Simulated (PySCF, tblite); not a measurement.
# BAsH₃+: diradical character, part 2 of 4

tblite 0.8.0 and PySCF 2.14.0. Atoms count from 0. Earlier steps stand in the parts before.

## 8. Diradical character: CAM-B3LYP/def2-TZVP, geometry of multiplicity 3

Job settings and geometry (Å):

```
{"job": {"kind": "bs", "xc": "CAM-B3LYP", "basis": "def2-TZVP", "rks": true, "grid": 1}, "charge": 1, "high_spin_multiplicity": 3}
As     1.122455    -0.630034     0.034888
B     -0.836972    -0.035180    -0.011169
H      2.250847     0.384173    -0.005525
H     -0.842457     1.169720    -0.075791
H     -1.676629    -0.882875     0.023327
```

With the program's defaults for keys left out, this is: CAM-B3LYP/def2-TZVP high-spin, broken-symmetry and restricted single points, gas phase.

The program printed:

```text
high-spin state, multiplicity 3
final grid: 19928 points
cycle   1  E = -2262.2253540538  dE = -1.797e-02  |g| = 1.248e-01  |ddm| = 2.041e-01
cycle   2  E = -2262.2266000357  dE = -1.246e-03  |g| = 1.054e-01  |ddm| = 1.072e-01
cycle   3  E = -2262.2280931678  dE = -1.493e-03  |g| = 7.930e-03  |ddm| = 4.304e-02
cycle   4  E = -2262.2282193279  dE = -1.262e-04  |g| = 3.444e-03  |ddm| = 1.855e-02
cycle   5  E = -2262.2282549967  dE = -3.567e-05  |g| = 1.155e-03  |ddm| = 1.037e-02
cycle   6  E = -2262.2282612484  dE = -6.252e-06  |g| = 4.719e-04  |ddm| = 4.975e-03
cycle   7  E = -2262.2282619528  dE = -7.044e-07  |g| = 1.835e-04  |ddm| = 1.469e-03
cycle   8  E = -2262.2282620874  dE = -1.346e-07  |g| = 9.441e-05  |ddm| = 6.517e-04
cycle   9  E = -2262.2282621109  dE = -2.345e-08  |g| = 3.029e-05  |ddm| = 2.564e-04
cycle  10  E = -2262.2282621144  dE = -3.533e-09  |g| = 1.026e-05  |ddm| = 1.177e-04
converged SCF energy = -2262.2282621144

broken-symmetry state, M_S = 0, start: spins of the second site flipped
final grid: 19928 points
cycle   1  E = -2262.2202396193  dE = -5.319e-03  |g| = 1.997e-02  |ddm| = 9.377e-02
cycle   2  E = -2262.2212820490  dE = -1.042e-03  |g| = 9.026e-03  |ddm| = 4.452e-02
cycle   3  E = -2262.2216867258  dE = -4.047e-04  |g| = 6.680e-03  |ddm| = 3.560e-02
cycle   4  E = -2262.2217825839  dE = -9.586e-05  |g| = 2.873e-03  |ddm| = 1.467e-02
cycle   5  E = -2262.2218429513  dE = -6.037e-05  |g| = 1.156e-03  |ddm| = 1.737e-02
cycle   6  E = -2262.2218544960  dE = -1.154e-05  |g| = 3.903e-04  |ddm| = 9.066e-03
cycle   7  E = -2262.2218556108  dE = -1.115e-06  |g| = 1.340e-04  |ddm| = 2.624e-03
cycle   8  E = -2262.2218557268  dE = -1.160e-07  |g| = 8.749e-05  |ddm| = 5.923e-04
cycle   9  E = -2262.2218557885  dE = -6.171e-08  |g| = 6.809e-05  |ddm| = 4.190e-04
cycle  10  E = -2262.2218558396  dE = -5.110e-08  |g| = 6.394e-05  |ddm| = 3.959e-04
cycle  11  E = -2262.2218559227  dE = -8.310e-08  |g| = 5.995e-05  |ddm| = 6.812e-04
cycle  12  E = -2262.2218562145  dE = -2.918e-07  |g| = 4.467e-05  |ddm| = 2.884e-03
cycle  13  E = -2262.2218564862  dE = -2.717e-07  |g| = 2.108e-05  |ddm| = 4.785e-03
cycle  14  E = -2262.2218565197  dE = -3.344e-08  |g| = 1.037e-05  |ddm| = 1.776e-03
cycle  15  E = -2262.2218565227  dE = -2.987e-09  |g| = 3.967e-06  |ddm| = 5.629e-04
converged SCF energy = -2262.2218565227

<S^2> high spin = 2.0035, broken symmetry = 0.9372
E(HS) - E(BS) = -1405.86 cm-1
J_noodleman = 1405.86 cm-1
J_unprojected = 702.93 cm-1
J_yamaguchi = 1318.40 cm-1

restricted closed-shell singlet
final grid: 19928 points
cycle   1  E = -2262.2016704741  dE = -5.517e-03  |g| = 3.326e-02  |ddm| = 2.087e-01
cycle   2  E = -2262.2019069031  dE = -2.364e-04  |g| = 1.008e-02  |ddm| = 4.360e-02
cycle   3  E = -2262.2019348384  dE = -2.794e-05  |g| = 1.527e-03  |ddm| = 1.040e-02
cycle   4  E = -2262.2019355930  dE = -7.546e-07  |g| = 5.736e-04  |ddm| = 2.024e-03
cycle   5  E = -2262.2019356993  dE = -1.063e-07  |g| = 1.851e-04  |ddm| = 7.174e-04
cycle   6  E = -2262.2019357175  dE = -1.821e-08  |g| = 6.750e-05  |ddm| = 2.726e-04
cycle   7  E = -2262.2019357309  dE = -1.338e-08  |g| = 4.967e-05  |ddm| = 2.444e-04
cycle   8  E = -2262.2019357483  dE = -1.746e-08  |g| = 4.255e-05  |ddm| = 3.703e-04
cycle   9  E = -2262.2019357884  dE = -4.009e-08  |g| = 2.006e-05  |ddm| = 1.292e-03
cycle  10  E = -2262.2019357976  dE = -9.135e-09  |g| = 5.365e-06  |ddm| = 8.479e-04
converged SCF energy = -2262.2019357976
```

Wall time 6.3 s (1 thread of Arm Neoverse V1, shared host).

From this job:

| quantity | value |
| --- | --- |
| J (Yamaguchi) | 1318 cm⁻¹ |
| low less high spin, projected | 7.6 kcal/mol |
| closed shell less high spin (no spin gap: the broken-symmetry state lies far lower) | 16.5 kcal/mol |

## 9. Diradical character: TPSS/def2-TZVP, geometry of multiplicity 3

Job settings and geometry (Å):

```
{"job": {"kind": "bs", "xc": "TPSS", "basis": "def2-TZVP", "rks": true, "grid": 2}, "charge": 1, "high_spin_multiplicity": 3}
As     1.122455    -0.630034     0.034888
B     -0.836972    -0.035180    -0.011169
H      2.250847     0.384173    -0.005525
H     -0.842457     1.169720    -0.075791
H     -1.676629    -0.882875     0.023327
```

Method: TPSS/def2-TZVP high-spin, broken-symmetry and restricted single points, gas phase.

The program printed:

```text
high-spin state, multiplicity 3
final grid: 40400 points
cycle   1  E = -2262.0943194619  dE = -2.078e-02  |g| = 1.832e-01  |ddm| = 2.681e-01
cycle   2  E = -2262.0937990774  dE =  5.204e-04  |g| = 1.914e-01  |ddm| = 1.535e-01
cycle   3  E = -2262.0985938512  dE = -4.795e-03  |g| = 1.691e-02  |ddm| = 8.458e-02
cycle   4  E = -2262.0987998892  dE = -2.060e-04  |g| = 5.096e-03  |ddm| = 2.595e-02
cycle   5  E = -2262.0988230590  dE = -2.317e-05  |g| = 1.554e-03  |ddm| = 6.766e-03
cycle   6  E = -2262.0988249646  dE = -1.906e-06  |g| = 4.968e-04  |ddm| = 2.639e-03
cycle   7  E = -2262.0988251756  dE = -2.110e-07  |g| = 1.352e-04  |ddm| = 6.635e-04
cycle   8  E = -2262.0988251924  dE = -1.684e-08  |g| = 4.579e-05  |ddm| = 2.558e-04
cycle   9  E = -2262.0988251942  dE = -1.744e-09  |g| = 9.305e-06  |ddm| = 6.119e-05
converged SCF energy = -2262.0988251942

broken-symmetry state, M_S = 0, start: spins of the second site flipped
final grid: 40400 points
cycle   1  E = -2262.0871140041  dE = -4.208e-03  |g| = 3.110e-02  |ddm| = 2.337e-01
cycle   2  E = -2262.0868907005  dE =  2.233e-04  |g| = 3.798e-02  |ddm| = 1.823e-01
cycle   3  E = -2262.0883821643  dE = -1.491e-03  |g| = 4.246e-03  |ddm| = 8.801e-02
cycle   4  E = -2262.0883905552  dE = -8.391e-06  |g| = 2.895e-03  |ddm| = 6.557e-03
cycle   5  E = -2262.0883936338  dE = -3.079e-06  |g| = 7.581e-04  |ddm| = 2.728e-03
cycle   6  E = -2262.0883939606  dE = -3.268e-07  |g| = 2.872e-04  |ddm| = 1.141e-03
cycle   7  E = -2262.0883940556  dE = -9.497e-08  |g| = 1.379e-04  |ddm| = 5.878e-04
cycle   8  E = -2262.0883941220  dE = -6.641e-08  |g| = 8.273e-05  |ddm| = 6.571e-04
cycle   9  E = -2262.0883941776  dE = -5.559e-08  |g| = 7.465e-05  |ddm| = 6.683e-04
cycle  10  E = -2262.0883942468  dE = -6.925e-08  |g| = 7.188e-05  |ddm| = 8.757e-04
cycle  11  E = -2262.0883945623  dE = -3.155e-07  |g| = 6.139e-05  |ddm| = 4.528e-03
cycle  12  E = -2262.0883950692  dE = -5.069e-07  |g| = 3.081e-05  |ddm| = 1.269e-02
cycle  13  E = -2262.0883951041  dE = -3.490e-08  |g| = 1.825e-05  |ddm| = 2.491e-03
cycle  14  E = -2262.0883951157  dE = -1.155e-08  |g| = 8.439e-06  |ddm| = 1.832e-03
cycle  15  E = -2262.0883951171  dE = -1.426e-09  |g| = 2.240e-06  |ddm| = 7.977e-04
converged SCF energy = -2262.0883951171

<S^2> high spin = 2.0040, broken symmetry = 0.9741
E(HS) - E(BS) = -2289.14 cm-1
J_noodleman = 2289.14 cm-1
J_unprojected = 1144.57 cm-1
J_yamaguchi = 2222.67 cm-1

restricted closed-shell singlet
final grid: 40400 points
cycle   1  E = -2262.0081619768  dE =  5.009e-02  |g| = 2.943e-01  |ddm| = 1.844e+00
cycle   2  E = -2262.0233935423  dE = -1.523e-02  |g| = 3.595e-01  |ddm| = 1.863e+00
cycle   3  E = -2262.0593502654  dE = -3.596e-02  |g| = 1.252e-01  |ddm| = 2.663e-01
cycle   4  E = -2262.0262527267  dE =  3.310e-02  |g| = 1.854e-01  |ddm| = 1.798e+00
cycle   5  E = -2262.0622278673  dE = -3.598e-02  |g| = 7.647e-02  |ddm| = 1.795e+00
cycle   6  E = -2262.0394071149  dE =  2.282e-02  |g| = 1.554e-01  |ddm| = 1.552e+00
cycle   7  E = -2262.0478388782  dE = -8.432e-03  |g| = 1.303e-01  |ddm| = 1.759e+00
cycle   8  E = -2262.0627568454  dE = -1.492e-02  |g| = 5.988e-02  |ddm| = 1.392e+00
cycle   9  E = -2262.0262548921  dE =  3.650e-02  |g| = 1.882e-01  |ddm| = 1.797e+00
cycle  10  E = -2262.0253252467  dE =  9.296e-04  |g| = 1.937e-01  |ddm| = 7.021e-02
cycle  11  E = -2262.0232184016  dE =  2.107e-03  |g| = 2.087e-01  |ddm| = 3.601e-02
cycle  12  E = -2262.0630959586  dE = -3.988e-02  |g| = 5.561e-02  |ddm| = 1.803e+00
cycle  13  E = -2262.0614645055  dE =  1.631e-03  |g| = 9.117e-02  |ddm| = 4.844e-02
cycle  14  E = -2262.0233124675  dE =  3.815e-02  |g| = 2.057e-01  |ddm| = 1.805e+00
cycle  15  E = -2262.0197966381  dE =  3.516e-03  |g| = 2.283e-01  |ddm| = 2.878e-02
cycle  16  E = -2262.0252002640  dE = -5.404e-03  |g| = 1.936e-01  |ddm| = 1.446e-01
cycle  17  E = -2262.0623870177  dE = -3.719e-02  |g| = 7.129e-02  |ddm| = 1.801e+00
cycle  18  E = -2262.0239785345  dE =  3.841e-02  |g| = 2.011e-01  |ddm| = 1.798e+00
cycle  19  E = -2262.0627182714  dE = -3.874e-02  |g| = 6.464e-02  |ddm| = 1.797e+00
cycle  20  E = -2262.0228044994  dE =  3.991e-02  |g| = 2.092e-01  |ddm| = 1.803e+00
cycle  21  E = -2262.0625315908  dE = -3.973e-02  |g| = 6.402e-02  |ddm| = 1.780e+00
cycle  22  E = -2262.0601232923  dE =  2.408e-03  |g| = 1.124e-01  |ddm| = 2.570e-01
cycle  23  E = -2262.0197345437  dE =  4.039e-02  |g| = 2.302e-01  |ddm| = 1.811e+00
cycle  24  E = -2262.0175289178  dE =  2.206e-03  |g| = 2.418e-01  |ddm| = 3.146e-02
cycle  25  E = -2262.0229280186  dE = -5.399e-03  |g| = 2.086e-01  |ddm| = 5.966e-02
cycle  26  E = -2262.0248665550  dE = -1.939e-03  |g| = 1.960e-01  |ddm| = 4.527e-02
cycle  27  E = -2262.0257763182  dE = -9.098e-04  |g| = 1.897e-01  |ddm| = 7.202e-02
cycle  28  E = -2262.0532536017  dE = -2.748e-02  |g| = 1.866e-01  |ddm| = 1.811e+00
cycle  29  E = -2262.0593390991  dE = -6.085e-03  |g| = 1.236e-01  |ddm| = 7.457e-02
cycle  30  E = -2262.0237200057  dE =  3.562e-02  |g| = 2.031e-01  |ddm| = 1.807e+00
cycle  31  E = -2262.0630312651  dE = -3.931e-02  |g| = 5.813e-02  |ddm| = 1.800e+00
cycle  32  E = -2262.0252815696  dE =  3.775e-02  |g| = 1.964e-01  |ddm| = 1.795e+00
cycle  33  E = -2262.0197465899  dE =  5.535e-03  |g| = 2.297e-01  |ddm| = 1.183e-01
cycle  34  E = -2262.0228175645  dE = -3.071e-03  |g| = 2.107e-01  |ddm| = 2.220e-02
cycle  35  E = -2262.0239566562  dE = -1.139e-03  |g| = 2.035e-01  |ddm| = 2.297e-02
SCF not converged, last energy = -2262.0239566562
restart with level shift 0.3
final grid: 40400 points
cycle   1  E = -2262.0638667685  dE = -5.613e-03  |g| = 2.806e-02  |ddm| = 1.742e-01
cycle   2  E = -2262.0640832048  dE = -2.164e-04  |g| = 6.484e-03  |ddm| = 4.238e-02
cycle   3  E = -2262.0641069140  dE = -2.371e-05  |g| = 2.127e-03  |ddm| = 1.529e-02
cycle   4  E = -2262.0641103797  dE = -3.466e-06  |g| = 1.073e-03  |ddm| = 6.453e-03
cycle   5  E = -2262.0641111613  dE = -7.816e-07  |g| = 5.073e-04  |ddm| = 2.882e-03
cycle   6  E = -2262.0641113888  dE = -2.275e-07  |g| = 2.461e-04  |ddm| = 1.393e-03
cycle   7  E = -2262.0641114741  dE = -8.535e-08  |g| = 1.430e-04  |ddm| = 7.190e-04
cycle   8  E = -2262.0641115211  dE = -4.696e-08  |g| = 1.144e-04  |ddm| = 4.220e-04
cycle   9  E = -2262.0641115574  dE = -3.634e-08  |g| = 1.025e-04  |ddm| = 3.165e-04
cycle  10  E = -2262.0641115868  dE = -2.936e-08  |g| = 1.056e-04  |ddm| = 2.568e-04
...
cycle  34  E = -2262.0641119192  dE = -1.812e-08  |g| = 8.142e-05  |ddm| = 2.600e-04
cycle  35  E = -2262.0641119335  dE = -1.428e-08  |g| = 6.740e-05  |ddm| = 1.881e-04
cycle  36  E = -2262.0641119405  dE = -7.038e-09  |g| = 1.198e-04  |ddm| = 1.474e-04
cycle  37  E = -2262.0641119416  dE = -1.110e-09  |g| = 1.820e-04  |ddm| = 1.130e-04
cycle  38  E = -2262.0641119469  dE = -5.231e-09  |g| = 1.927e-04  |ddm| = 9.453e-05
cycle  39  E = -2262.0641119577  dE = -1.083e-08  |g| = 1.664e-04  |ddm| = 1.188e-04
cycle  40  E = -2262.0641119700  dE = -1.233e-08  |g| = 1.338e-04  |ddm| = 1.394e-04
cycle  41  E = -2262.0641119861  dE = -1.612e-08  |g| = 7.221e-05  |ddm| = 2.018e-04
cycle  42  E = -2262.0641119982  dE = -1.202e-08  |g| = 6.209e-05  |ddm| = 1.803e-04
cycle  43  E = -2262.0641120078  dE = -9.671e-09  |g| = 6.669e-05  |ddm| = 1.502e-04
level shift removed, Fock matrix diagonalised once more
converged SCF energy = -2262.0641120078
```

Run time: 43 s. Hardware: 1 thread of Arm Neoverse V1, shared host.

In short:

| quantity | value |
| --- | --- |
| J (Yamaguchi) | 2223 cm⁻¹ |
| low less high spin, projected | 12.7 kcal/mol |
| closed shell less high spin (no spin gap: the broken-symmetry state lies far lower) | 21.8 kcal/mol |

## 10. Diradical character: CASSCF and SC-NEVPT2/def2-TZVP (2,2) in acetonitrile, geometry of multiplicity 3

Job settings and geometry (Å):

```
{"job": {"kind": "cas", "basis": "def2-TZVP", "active": "natural", "max": 8, "orbitals": "low", "solvent": "acetonitrile"}, "charge": 1, "high_spin_multiplicity": 3}
As     1.122455    -0.630034     0.034888
B     -0.836972    -0.035180    -0.011169
H      2.250847     0.384173    -0.005525
H     -0.842457     1.169720    -0.075791
H     -1.676629    -0.882875     0.023327
```

Method: CASSCF and SC-NEVPT2/def2-TZVP spin states, IEF-PCM acetonitrile.

The program printed:

```text
start orbitals: natural orbitals of the high-spin HF determinant (converged)
active space: 2 electrons in 2 orbitals, 19 closed; orbitals optimised for multiplicities 1
macro   0  E = -2260.3556692814  dE =  0.000e+00  |g| = 2.884e-01
macro   1  E = -2260.3680076762  dE = -1.234e-02  |g| = 6.374e-02
macro   2  E = -2260.3707662534  dE = -2.759e-03  |g| = 4.602e-02
macro   3  E = -2260.3742699534  dE = -3.504e-03  |g| = 7.655e-02
macro   4  E = -2260.3754987299  dE = -1.229e-03  |g| = 5.404e-02
macro   5  E = -2260.3760613966  dE = -5.627e-04  |g| = 1.913e-02
macro   6  E = -2260.3761337829  dE = -7.239e-05  |g| = 1.092e-02
macro   7  E = -2260.3761607251  dE = -2.694e-05  |g| = 5.871e-03
macro   8  E = -2260.3761652510  dE = -4.526e-06  |g| = 2.892e-03
macro   9  E = -2260.3761669425  dE = -1.691e-06  |g| = 1.267e-03
macro  10  E = -2260.3761673147  dE = -3.722e-07  |g| = 8.023e-04
macro  11  E = -2260.3761675185  dE = -2.038e-07  |g| = 4.722e-04
macro  12  E = -2260.3761675646  dE = -4.602e-08  |g| = 2.661e-04
CASSCF converged, mean energy = -2260.3761675646
2S+1 = 3  root 0  E(CAS) = -2260.26524778  E(NEVPT2) = -2260.62012259  occupations 1.000 1.000
2S+1 = 1  root 0  E(CAS) = -2260.37616756  E(NEVPT2) = -2260.67261857  occupations 1.907 0.093
2S+1 = 1  root 1  E(CAS) = -2260.06363463  E(NEVPT2) = -2260.60832539  occupations 1.000 1.000
2S+1 = 1  root 2  E(CAS) = -2259.89688319  E(NEVPT2) = -2260.48145345  occupations 1.907 0.093
D(spin-spin) = -0.5226 cm-1, E/D = 0.051
D(spin-orbit) = -2.0083 cm-1, D(total) = -1.7070 cm-1, E/D = 0.145
```

It took 3.5 s on 1 thread of Arm Neoverse V1, shared host.

The solvent's field is frozen at that of the high-spin determinant; only differences between these total energies have meaning.

J and the spin gap of this run are not to be taken as properties: the orbitals were optimised for multiplicity 1 alone, so the other state lies too high.

[end of part 2 of 4]
